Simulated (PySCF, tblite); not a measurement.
# CILi: diradical character, part 2 of 3

tblite 0.8.0 and PySCF 2.14.0. Atoms count from 0. The steps go on from the part before.

### 9 Diradical character: TPSSh/def2-TZVP, geometry of multiplicity 3

What the job is given:

```
{"job": {"kind": "bs", "xc": "TPSSh", "basis": "def2-TZVP", "rks": true, "grid": 2}, "charge": 0, "high_spin_multiplicity": 3}
C     -0.068606     0.000866     0.000000
Li    -1.916513    -0.036484     0.000000
I      1.985219     0.035617    -0.000000
```

Method: TPSSh/def2-TZVP high-spin, broken-symmetry and restricted single points, gas phase.

The program printed:

```text
high-spin state, multiplicity 3
final grid: 36104 points
cycle   1  E = -343.1495520480  dE = -1.335e-02  |g| = 4.779e-02  |ddm| = 3.422e-01
cycle   2  E = -343.1474322001  dE =  2.120e-03  |g| = 8.070e-02  |ddm| = 1.055e-01
cycle   3  E = -343.1508193190  dE = -3.387e-03  |g| = 1.430e-02  |ddm| = 7.381e-02
cycle   4  E = -343.1509596817  dE = -1.404e-04  |g| = 3.292e-03  |ddm| = 2.078e-02
cycle   5  E = -343.1509725568  dE = -1.288e-05  |g| = 2.235e-03  |ddm| = 8.257e-03
cycle   6  E = -343.1509760008  dE = -3.444e-06  |g| = 3.821e-04  |ddm| = 4.158e-03
cycle   7  E = -343.1509761177  dE = -1.169e-07  |g| = 1.756e-04  |ddm| = 7.261e-04
cycle   8  E = -343.1509761405  dE = -2.279e-08  |g| = 6.271e-05  |ddm| = 2.918e-04
cycle   9  E = -343.1509761445  dE = -3.991e-09  |g| = 1.330e-05  |ddm| = 1.344e-04
converged SCF energy = -343.1509761445

broken-symmetry state, M_S = 0, start: spins of the second site flipped
final grid: 36104 points
cycle   1  E = -343.1397691611  dE = -4.742e-03  |g| = 1.360e-02  |ddm| = 7.825e-02
cycle   2  E = -343.1398739172  dE = -1.048e-04  |g| = 8.517e-03  |ddm| = 2.722e-02
cycle   3  E = -343.1399091652  dE = -3.525e-05  |g| = 3.159e-03  |ddm| = 1.562e-02
cycle   4  E = -343.1399135227  dE = -4.358e-06  |g| = 9.444e-04  |ddm| = 4.188e-03
cycle   5  E = -343.1399136225  dE = -9.979e-08  |g| = 7.598e-04  |ddm| = 1.465e-03
cycle   6  E = -343.1399140021  dE = -3.796e-07  |g| = 1.561e-04  |ddm| = 7.580e-04
cycle   7  E = -343.1399140087  dE = -6.648e-09  |g| = 3.148e-05  |ddm| = 1.196e-04
converged SCF energy = -343.1399140087

<S^2> high spin = 2.0122, broken symmetry = 1.0083
E(HS) - E(BS) = -2427.86 cm-1
J_noodleman = 2427.86 cm-1
J_unprojected = 1213.93 cm-1
J_yamaguchi = 2418.63 cm-1

restricted closed-shell singlet
final grid: 36104 points
cycle   1  E = -343.1032244676  dE = -6.227e-03  |g| = 4.724e-02  |ddm| = 2.604e-01
cycle   2  E = -343.1031727373  dE =  5.173e-05  |g| = 5.248e-02  |ddm| = 1.462e-01
cycle   3  E = -343.1040196021  dE = -8.469e-04  |g| = 1.593e-02  |ddm| = 7.158e-02
cycle   4  E = -343.1040816621  dE = -6.206e-05  |g| = 7.275e-03  |ddm| = 1.952e-02
cycle   5  E = -343.1040954541  dE = -1.379e-05  |g| = 1.239e-03  |ddm| = 7.095e-03
cycle   6  E = -343.1040956412  dE = -1.871e-07  |g| = 5.343e-04  |ddm| = 1.323e-03
cycle   7  E = -343.1040957534  dE = -1.121e-07  |g| = 5.095e-05  |ddm| = 8.319e-04
cycle   8  E = -343.1040957542  dE = -8.585e-10  |g| = 6.686e-06  |ddm| = 5.353e-05
converged SCF energy = -343.1040957542
```

Run time: 13 s. Hardware: 1 thread of Arm Neoverse N1, shared host; peak memory 0.35 GiB.

In short:

```csv
quantity,value
J (Yamaguchi),2419 cm⁻¹
"low less high spin, projected",13.9 kcal/mol
closed shell less high spin (no spin gap: the broken-symmetry state lies far lower),29.4 kcal/mol
```

### 10 Diradical character: LC-wPBE/def2-TZVP, grid 3, other SCF options, geometry of multiplicity 3

What the job is given:

```
{"job": {"kind": "bs", "xc": "LC-wPBE", "basis": "def2-TZVP", "rks": true, "grid": 3, "scf": {"conv": 1e-06, "max_cycle": 61}}, "charge": 0, "high_spin_multiplicity": 3}
C     -0.068606     0.000866     0.000000
Li    -1.916513    -0.036484     0.000000
I      1.985219     0.035617    -0.000000
```

Method: LC-wPBE/def2-TZVP high-spin, broken-symmetry and restricted single points, gas phase.

The program printed:

```text
high-spin state, multiplicity 3
final grid: 49800 points
cycle   1  E = -341.3768483385  dE = -4.054e+01  |g| = 2.353e+00  |ddm| = 1.350e+01
cycle   2  E = -338.9229946851  dE =  2.454e+00  |g| = 2.680e+00  |ddm| = 5.475e+00
cycle   3  E = -342.8209307187  dE = -3.898e+00  |g| = 7.110e-01  |ddm| = 3.213e+00
cycle   4  E = -343.1797571040  dE = -3.588e-01  |g| = 2.704e-01  |ddm| = 1.018e+00
cycle   5  E = -343.2114847544  dE = -3.173e-02  |g| = 8.895e-02  |ddm| = 2.702e-01
cycle   6  E = -343.2155814590  dE = -4.097e-03  |g| = 2.223e-02  |ddm| = 9.822e-02
cycle   7  E = -343.2162688933  dE = -6.874e-04  |g| = 9.461e-03  |ddm| = 4.446e-02
cycle   8  E = -343.2164367464  dE = -1.679e-04  |g| = 4.062e-03  |ddm| = 1.956e-02
cycle   9  E = -343.2164846091  dE = -4.786e-05  |g| = 1.304e-03  |ddm| = 1.245e-02
cycle  10  E = -343.2164913394  dE = -6.730e-06  |g| = 4.395e-04  |ddm| = 5.203e-03
cycle  11  E = -343.2164918601  dE = -5.207e-07  |g| = 1.539e-04  |ddm| = 1.441e-03
converged SCF energy = -343.2164918601

broken-symmetry state, M_S = 0, start: spins of the second site flipped
final grid: 49800 points
cycle   1  E = -343.2027785611  dE = -4.437e-03  |g| = 2.106e-02  |ddm| = 5.485e-02
cycle   2  E = -343.2031660628  dE = -3.875e-04  |g| = 6.886e-03  |ddm| = 1.944e-02
cycle   3  E = -343.2032131960  dE = -4.713e-05  |g| = 4.632e-03  |ddm| = 1.141e-02
cycle   4  E = -343.2032260606  dE = -1.286e-05  |g| = 1.130e-03  |ddm| = 3.729e-03
cycle   5  E = -343.2032276621  dE = -1.602e-06  |g| = 5.113e-04  |ddm| = 1.626e-03
cycle   6  E = -343.2032283777  dE = -7.156e-07  |g| = 1.210e-04  |ddm| = 1.476e-03
converged SCF energy = -343.2032283777

<S^2> high spin = 2.0137, broken symmetry = 1.0092
E(HS) - E(BS) = -2911.00 cm-1
J_noodleman = 2911.00 cm-1
J_unprojected = 1455.50 cm-1
J_yamaguchi = 2898.07 cm-1

restricted closed-shell singlet
final grid: 49800 points
cycle   1  E = -343.1624528185  dE = -5.297e-03  |g| = 3.133e-02  |ddm| = 1.309e-01
cycle   2  E = -343.1633427515  dE = -8.899e-04  |g| = 2.061e-02  |ddm| = 6.192e-02
cycle   3  E = -343.1635761232  dE = -2.334e-04  |g| = 1.174e-02  |ddm| = 2.864e-02
cycle   4  E = -343.1637178874  dE = -1.418e-04  |g| = 4.578e-03  |ddm| = 2.793e-02
cycle   5  E = -343.1637361387  dE = -1.825e-05  |g| = 1.208e-03  |ddm| = 1.173e-02
cycle   6  E = -343.1637385669  dE = -2.428e-06  |g| = 4.092e-04  |ddm| = 4.658e-03
cycle   7  E = -343.1637387551  dE = -1.882e-07  |g| = 1.982e-04  |ddm| = 1.118e-03
converged SCF energy = -343.1637387551
```

It took 16 s on 1 thread of Arm Neoverse N1, shared host; peak memory 0.41 GiB.

From this job:

```csv
quantity,value
J (Yamaguchi),2898 cm⁻¹
"low less high spin, projected",16.7 kcal/mol
closed shell less high spin (no spin gap: the broken-symmetry state lies far lower),33.1 kcal/mol
```

### 11 Diradical character: CASSCF and SC-NEVPT2/def2-TZVP (2,2), geometry of multiplicity 3

What the job is given:

```
{"job": {"kind": "cas", "basis": "def2-TZVP", "active": "natural", "max": 8, "fc": false}, "charge": 0, "high_spin_multiplicity": 3}
C     -0.068606     0.000866     0.000000
Li    -1.916513    -0.036484     0.000000
I      1.985219     0.035617    -0.000000
```

Level: CASSCF and SC-NEVPT2/def2-TZVP spin states, gas phase.

The program printed:

```text
start orbitals: natural orbitals of the high-spin HF determinant (converged)
active space: 2 electrons in 2 orbitals, 16 closed; orbitals optimised for multiplicities 3 1
macro   0  E = -341.8742898118  dE =  0.000e+00  |g| = 8.464e-02
macro   1  E = -341.8755045826  dE = -1.215e-03  |g| = 3.129e-02
macro   2  E = -341.8757586557  dE = -2.541e-04  |g| = 1.946e-02
macro   3  E = -341.8757991567  dE = -4.050e-05  |g| = 9.451e-03
macro   4  E = -341.8758050092  dE = -5.853e-06  |g| = 2.318e-03
macro   5  E = -341.8758052924  dE = -2.831e-07  |g| = 6.588e-04
macro   6  E = -341.8758053245  dE = -3.214e-08  |g| = 1.899e-04
CASSCF converged, mean energy = -341.8758053245
2S+1 = 3  root 0  E(CAS) = -341.89684537  E(NEVPT2) = -342.65731192  occupations 1.000 1.000
2S+1 = 1  root 0  E(CAS) = -341.85476528  E(NEVPT2) = -342.62028460  occupations 1.000 1.000
2S+1 = 1  root 1  E(CAS) = -341.85185791  E(NEVPT2) = -342.61962541  occupations 1.000 1.000
2S+1 = 1  root 2  E(CAS) = -341.80977783  E(NEVPT2) = -342.58293570  occupations 1.000 1.000
D(spin-spin) = 0.6001 cm-1, E/D = 0.000
```

Run time: 2.9 s. Hardware: 1 thread of Arm Neoverse N1, shared host; peak memory 0.41 GiB.

Key values:

```csv
quantity,value
J (CASSCF),4618 cm⁻¹
J (NEVPT2),4063 cm⁻¹
low less high spin (NEVPT2),23.2 kcal/mol
diradical index y0,1.00
```

### 12 Diradical character: TPSSh/def2-TZVP, other SCF options, geometry of multiplicity 3

What the job is given:

```
{"job": {"kind": "bs", "xc": "TPSSh", "basis": "def2-TZVP", "rks": true, "grid": 2, "scf": {"conv": 0.001, "max_cycle": 58}}, "charge": 0, "high_spin_multiplicity": 3}
C     -0.068606     0.000866     0.000000
Li    -1.916513    -0.036484     0.000000
I      1.985219     0.035617    -0.000000
```

With the program's defaults for keys left out, this is: TPSSh/def2-TZVP high-spin, broken-symmetry and restricted single points, gas phase.

The program printed:

```text
high-spin state, multiplicity 3
final grid: 36104 points
cycle   1  E = -340.6453034266  dE = -3.961e+01  |g| = 2.693e+00  |ddm| = 1.363e+01
cycle   2  E = -332.3138189827  dE =  8.331e+00  |g| = 3.774e+00  |ddm| = 6.885e+00
cycle   3  E = -341.5802426381  dE = -9.266e+00  |g| = 1.372e+00  |ddm| = 5.011e+00
cycle   4  E = -342.0655244772  dE = -4.853e-01  |g| = 1.383e+00  |ddm| = 2.605e+00
cycle   5  E = -343.1002672563  dE = -1.035e+00  |g| = 2.609e-01  |ddm| = 1.083e+00
cycle   6  E = -343.1416941427  dE = -4.143e-02  |g| = 1.071e-01  |ddm| = 4.315e-01
cycle   7  E = -343.1507277585  dE = -9.034e-03  |g| = 1.393e-02  |ddm| = 1.723e-01
cycle   8  E = -343.1509449036  dE = -2.171e-04  |g| = 7.788e-03  |ddm| = 3.065e-02
converged SCF energy = -343.1509449036

broken-symmetry state, M_S = 0, start: spins of the second site flipped
final grid: 36104 points
cycle   1  E = -343.1397485724  dE = -4.615e-03  |g| = 1.599e-02  |ddm| = 7.567e-02
cycle   2  E = -343.1397819928  dE = -3.342e-05  |g| = 1.713e-02  |ddm| = 2.984e-02
converged SCF energy = -343.1397819928

<S^2> high spin = 2.0113, broken symmetry = 1.0078
E(HS) - E(BS) = -2449.98 cm-1
J_noodleman = 2449.98 cm-1
J_unprojected = 1224.99 cm-1
J_yamaguchi = 2441.54 cm-1

restricted closed-shell singlet
final grid: 36104 points
cycle   1  E = -343.1032196883  dE = -5.817e-03  |g| = 4.798e-02  |ddm| = 2.536e-01
cycle   2  E = -343.1028382989  dE =  3.814e-04  |g| = 6.367e-02  |ddm| = 1.476e-01
cycle   3  E = -343.1039062285  dE = -1.068e-03  |g| = 2.451e-02  |ddm| = 7.464e-02
cycle   4  E = -343.1040909591  dE = -1.847e-04  |g| = 4.544e-03  |ddm| = 2.744e-02
converged SCF energy = -343.1040909591
```

Run time: 9.6 s. Hardware: 1 thread of Arm Neoverse N1, shared host; peak memory 0.41 GiB.

What is wrong: the input is at fault (SCF threshold too loose), so its values are no properties of the molecule.

### 13 Diradical character: CASSCF and SC-NEVPT2/def2-TZVP (2,2), geometry of multiplicity 1

What the job is given:

```
{"job": {"kind": "cas", "basis": "def2-TZVP", "active": "magnetic"}, "charge": 0, "high_spin_multiplicity": 3}
C     -0.066740     0.000778    -0.000000
Li    -1.909958    -0.035758    -0.000004
I      1.976798     0.034979     0.000004
```

With the program's defaults for keys left out, this is: CASSCF and SC-NEVPT2/def2-TZVP spin states, gas phase.

The program printed:

```text
start orbitals: natural orbitals of the high-spin HF determinant (converged)
active space: 2 electrons in 2 orbitals, 16 closed; orbitals optimised for multiplicities 3 1
macro   0  E = -341.8741548395  dE =  0.000e+00  |g| = 8.432e-02
macro   1  E = -341.8753593908  dE = -1.205e-03  |g| = 3.119e-02
macro   2  E = -341.8756116626  dE = -2.523e-04  |g| = 1.947e-02
macro   3  E = -341.8756521890  dE = -4.053e-05  |g| = 9.447e-03
macro   4  E = -341.8756580536  dE = -5.865e-06  |g| = 2.311e-03
macro   5  E = -341.8756583367  dE = -2.832e-07  |g| = 6.575e-04
macro   6  E = -341.8756583689  dE = -3.216e-08  |g| = 1.888e-04
CASSCF converged, mean energy = -341.8756583689
2S+1 = 3  root 0  E(CAS) = -341.89660933  E(NEVPT2) = -342.55144541  occupations 1.000 1.000
2S+1 = 1  root 0  E(CAS) = -341.85470741  E(NEVPT2) = -342.51461891  occupations 1.000 1.000
2S+1 = 1  root 1  E(CAS) = -341.85182066  E(NEVPT2) = -342.51396924  occupations 1.000 1.000
2S+1 = 1  root 2  E(CAS) = -341.80991875  E(NEVPT2) = -342.47745458  occupations 1.000 1.000
D(spin-spin) = 0.5965 cm-1, E/D = 0.000
```

It took 2.9 s on 1 thread of Arm Neoverse N1, shared host; peak memory 0.41 GiB.

In short:

```csv
quantity,value
J (CASSCF),4598 cm⁻¹
J (NEVPT2),4041 cm⁻¹
low less high spin (NEVPT2),23.1 kcal/mol
diradical index y0,1.00
```

### 14 Diradical character: CASSCF and SC-NEVPT2/def2-TZVP (4,4), geometry of multiplicity 1

What the job is given:

```
{"job": {"kind": "cas", "basis": "def2-TZVP", "active": "natural", "max": 6, "thr": 0.006, "orbitals": "average"}, "charge": 0, "high_spin_multiplicity": 3}
C     -0.066740     0.000778    -0.000000
Li    -1.909958    -0.035758    -0.000004
I      1.976798     0.034979     0.000004
```

Level: CASSCF and SC-NEVPT2/def2-TZVP spin states, gas phase.

The program printed:

```text
start orbitals: natural orbitals of the high-spin HF determinant (converged)
active space: 4 electrons in 4 orbitals, 15 closed; orbitals optimised for multiplicities 3 1
macro   0  E = -341.8831483630  dE =  0.000e+00  |g| = 8.010e-02
macro   1  E = -341.8858100484  dE = -2.662e-03  |g| = 2.775e-02
macro   2  E = -341.8876849796  dE = -1.875e-03  |g| = 1.073e-01
macro   3  E = -341.8901333522  dE = -2.448e-03  |g| = 4.744e-02
macro   4  E = -341.8922694777  dE = -2.136e-03  |g| = 3.129e-02
macro   5  E = -341.8929202195  dE = -6.507e-04  |g| = 3.092e-02
macro   6  E = -341.8933045566  dE = -3.843e-04  |g| = 1.125e-02
macro   7  E = -341.8933843568  dE = -7.980e-05  |g| = 5.064e-03
macro   8  E = -341.8933972262  dE = -1.287e-05  |g| = 2.513e-03
macro   9  E = -341.8934014791  dE = -4.253e-06  |g| = 1.493e-03
macro  10  E = -341.8934024461  dE = -9.670e-07  |g| = 1.101e-03
macro  11  E = -341.8934026656  dE = -2.195e-07  |g| = 4.135e-04
macro  12  E = -341.8934027017  dE = -3.613e-08  |g| = 1.374e-04
CASSCF converged, mean energy = -341.8934027017
2S+1 = 3  root 0  E(CAS) = -341.91576948  E(NEVPT2) = -342.55001689  occupations 1.958 1.000 1.000 0.042
2S+1 = 3  root 1  E(CAS) = -341.66592269  E(NEVPT2) = -342.39459224  occupations 1.922 1.000 0.930 0.149
2S+1 = 1  root 0  E(CAS) = -341.87103593  E(NEVPT2) = -342.51430720  occupations 1.966 1.000 1.000 0.034
2S+1 = 1  root 1  E(CAS) = -341.86814119  E(NEVPT2) = -342.51330209  occupations 1.966 1.000 1.000 0.034
2S+1 = 1  root 2  E(CAS) = -341.82767268  E(NEVPT2) = -342.47818119  occupations 1.965 1.000 1.000 0.036
D(spin-spin) = 0.5812 cm-1, E/D = 0.000
```

It took 2 s on 1 thread of Arm Neoverse N1, shared host; peak memory 0.41 GiB.

Key values:

```csv
quantity,value
J (CASSCF),4909 cm⁻¹
J (NEVPT2),3919 cm⁻¹
low less high spin (NEVPT2),22.4 kcal/mol
diradical index y0,1.00
```

### 15 Diradical character: HF/def2-TZVP, geometry of multiplicity 1

What the job is given:

```
{"job": {"kind": "bs", "xc": "HF", "basis": "def2-TZVP", "rks": true, "grid": 1}, "charge": 0, "high_spin_multiplicity": 3}
C     -0.066740     0.000778    -0.000000
Li    -1.909958    -0.035758    -0.000004
I      1.976798     0.034979     0.000004
```

Level: HF/def2-TZVP high-spin, broken-symmetry and restricted single points, gas phase.

The program printed:

```text
high-spin state, multiplicity 3
final grid: 36104 points
cycle   1  E = -340.5248998825  dE = -4.181e+01  |g| = 2.069e+00  |ddm| = 1.378e+01
cycle   2  E = -339.2474779306  dE =  1.277e+00  |g| = 1.755e+00  |ddm| = 4.305e+00
cycle   3  E = -341.6824109377  dE = -2.435e+00  |g| = 5.063e-01  |ddm| = 2.633e+00
cycle   4  E = -341.8878130953  dE = -2.054e-01  |g| = 1.466e-01  |ddm| = 7.982e-01
cycle   5  E = -341.9027172577  dE = -1.490e-02  |g| = 6.182e-02  |ddm| = 2.187e-01
cycle   6  E = -341.9055769133  dE = -2.860e-03  |g| = 1.788e-02  |ddm| = 8.441e-02
cycle   7  E = -341.9061636249  dE = -5.867e-04  |g| = 7.841e-03  |ddm| = 4.066e-02
cycle   8  E = -341.9062985282  dE = -1.349e-04  |g| = 3.780e-03  |ddm| = 1.801e-02
cycle   9  E = -341.9063415006  dE = -4.297e-05  |g| = 1.866e-03  |ddm| = 1.168e-02
cycle  10  E = -341.9063548782  dE = -1.338e-05  |g| = 9.762e-04  |ddm| = 7.596e-03
cycle  11  E = -341.9063593682  dE = -4.490e-06  |g| = 4.627e-04  |ddm| = 5.264e-03
cycle  12  E = -341.9063603975  dE = -1.029e-06  |g| = 1.478e-04  |ddm| = 3.014e-03
cycle  13  E = -341.9063604795  dE = -8.198e-08  |g| = 4.462e-05  |ddm| = 8.829e-04
cycle  14  E = -341.9063604846  dE = -5.131e-09  |g| = 1.548e-05  |ddm| = 1.558e-04
converged SCF energy = -341.9063604846

broken-symmetry state, M_S = 0, start: spins of the second site flipped
final grid: 18296 points
cycle   1  E = -341.8839975802  dE = -9.843e-03  |g| = 3.563e-02  |ddm| = 8.352e-02
cycle   2  E = -341.8850046650  dE = -1.007e-03  |g| = 1.229e-02  |ddm| = 2.864e-02
cycle   3  E = -341.8851474900  dE = -1.428e-04  |g| = 5.894e-03  |ddm| = 1.678e-02
cycle   4  E = -341.8851660406  dE = -1.855e-05  |g| = 1.434e-03  |ddm| = 4.441e-03
cycle   5  E = -341.8851691941  dE = -3.154e-06  |g| = 6.309e-04  |ddm| = 2.356e-03
cycle   6  E = -341.8851700958  dE = -9.017e-07  |g| = 1.644e-04  |ddm| = 1.591e-03
cycle   7  E = -341.8851701760  dE = -8.012e-08  |g| = 5.415e-05  |ddm| = 4.726e-04
cycle   8  E = -341.8851701817  dE = -5.762e-09  |g| = 1.876e-05  |ddm| = 1.175e-04
converged SCF energy = -341.8851701817

<S^2> high spin = 2.0385, broken symmetry = 1.0196
E(HS) - E(BS) = -4650.73 cm-1
J_noodleman = 4650.73 cm-1
J_unprojected = 2325.37 cm-1
J_yamaguchi = 4564.64 cm-1

restricted closed-shell singlet
final grid: 18296 points
cycle   1  E = -341.8350541364  dE = -6.974e-03  |g| = 3.780e-02  |ddm| = 1.573e-01
cycle   2  E = -341.8363322100  dE = -1.278e-03  |g| = 1.970e-02  |ddm| = 6.611e-02
cycle   3  E = -341.8366601283  dE = -3.279e-04  |g| = 1.271e-02  |ddm| = 3.540e-02
cycle   4  E = -341.8367970151  dE = -1.369e-04  |g| = 3.036e-03  |ddm| = 2.785e-02
cycle   5  E = -341.8368059457  dE = -8.931e-06  |g| = 7.755e-04  |ddm| = 8.275e-03
cycle   6  E = -341.8368065638  dE = -6.181e-07  |g| = 2.333e-04  |ddm| = 1.985e-03
cycle   7  E = -341.8368066306  dE = -6.671e-08  |g| = 1.142e-04  |ddm| = 5.846e-04
cycle   8  E = -341.8368066453  dE = -1.474e-08  |g| = 3.850e-05  |ddm| = 2.967e-04
cycle   9  E = -341.8368066477  dE = -2.398e-09  |g| = 7.966e-06  |ddm| = 1.522e-04
converged SCF energy = -341.8368066477
```

Run time: 1.8 s. Hardware: 1 thread of Arm Neoverse N1, shared host; peak memory 0.41 GiB.

Key values:

```csv
quantity,value
J (Yamaguchi),4565 cm⁻¹
"low less high spin, projected",26.6 kcal/mol
closed shell less high spin (no spin gap: the broken-symmetry state lies far lower),43.6 kcal/mol
```

### 16 Diradical character: M06-2X/def2-TZVP, geometry of multiplicity 1

What the job is given:

```
{"job": {"kind": "bs", "xc": "M06-2X", "basis": "def2-TZVP", "rks": true, "grid": 2}, "charge": 0, "high_spin_multiplicity": 3}
C     -0.066740     0.000778    -0.000000
Li    -1.909958    -0.035758    -0.000004
I      1.976798     0.034979     0.000004
```

With the program's defaults for keys left out, this is: M06-2X/def2-TZVP high-spin, broken-symmetry and restricted single points, gas phase.

The program printed:

```text
high-spin state, multiplicity 3
final grid: 36104 points
cycle   1  E = -343.1330613627  dE = -1.180e-02  |g| = 3.141e-02  |ddm| = 2.562e-01
cycle   2  E = -343.1340630781  dE = -1.002e-03  |g| = 2.342e-02  |ddm| = 6.350e-02
cycle   3  E = -343.1343851780  dE = -3.221e-04  |g| = 1.241e-02  |ddm| = 2.623e-02
cycle   4  E = -343.1345487882  dE = -1.636e-04  |g| = 2.943e-03  |ddm| = 2.229e-02
cycle   5  E = -343.1345636782  dE = -1.489e-05  |g| = 1.161e-03  |ddm| = 7.163e-03
cycle   6  E = -343.1345654573  dE = -1.779e-06  |g| = 3.727e-04  |ddm| = 2.782e-03
cycle   7  E = -343.1345656536  dE = -1.964e-07  |g| = 9.966e-05  |ddm| = 1.044e-03
cycle   8  E = -343.1345656773  dE = -2.368e-08  |g| = 5.486e-05  |ddm| = 3.867e-04
cycle   9  E = -343.1345656817  dE = -4.399e-09  |g| = 1.988e-05  |ddm| = 1.536e-04
converged SCF energy = -343.1345656817

broken-symmetry state, M_S = 0, start: spins of the second site flipped
final grid: 36104 points
cycle   1  E = -343.1151342816  dE = -2.284e-03  |g| = 1.203e-02  |ddm| = 7.019e-02
cycle   2  E = -343.1152905346  dE = -1.563e-04  |g| = 5.936e-03  |ddm| = 2.414e-02
cycle   3  E = -343.1153107998  dE = -2.027e-05  |g| = 4.799e-03  |ddm| = 9.619e-03
cycle   4  E = -343.1153252112  dE = -1.441e-05  |g| = 1.619e-03  |ddm| = 5.379e-03
cycle   5  E = -343.1153268419  dE = -1.631e-06  |g| = 3.269e-04  |ddm| = 2.256e-03
cycle   6  E = -343.1153271388  dE = -2.969e-07  |g| = 8.955e-05  |ddm| = 1.334e-03
cycle   7  E = -343.1153271508  dE = -1.207e-08  |g| = 2.572e-05  |ddm| = 2.051e-04
cycle   8  E = -343.1153271519  dE = -1.006e-09  |g| = 1.483e-05  |ddm| = 5.289e-05
converged SCF energy = -343.1153271519

<S^2> high spin = 2.0159, broken symmetry = 1.0038
E(HS) - E(BS) = -4222.37 cm-1
J_noodleman = 4222.37 cm-1
J_unprojected = 2111.18 cm-1
J_yamaguchi = 4171.71 cm-1

restricted closed-shell singlet
final grid: 36104 points
cycle   1  E = -343.0911443715  dE = -5.745e-03  |g| = 3.136e-02  |ddm| = 1.687e-01
cycle   2  E = -343.0915908676  dE = -4.465e-04  |g| = 2.630e-02  |ddm| = 6.987e-02
cycle   3  E = -343.0917956230  dE = -2.048e-04  |g| = 1.258e-02  |ddm| = 3.101e-02
cycle   4  E = -343.0918608839  dE = -6.526e-05  |g| = 4.638e-03  |ddm| = 1.607e-02
cycle   5  E = -343.0918736873  dE = -1.280e-05  |g| = 7.721e-04  |ddm| = 1.158e-02
cycle   6  E = -343.0918742426  dE = -5.553e-07  |g| = 1.891e-04  |ddm| = 2.474e-03
cycle   7  E = -343.0918742823  dE = -3.963e-08  |g| = 4.204e-05  |ddm| = 5.954e-04
cycle   8  E = -343.0918742836  dE = -1.349e-09  |g| = 1.781e-05  |ddm| = 1.167e-04
converged SCF energy = -343.0918742836
```

It took 13 s on 1 thread of Arm Neoverse N1, shared host; peak memory 0.41 GiB.

From this job:

```csv
quantity,value
J (Yamaguchi),4172 cm⁻¹
"low less high spin, projected",24.0 kcal/mol
closed shell less high spin (no spin gap: the broken-symmetry state lies far lower),26.8 kcal/mol
```

(Part 2 of 3 ends here.)
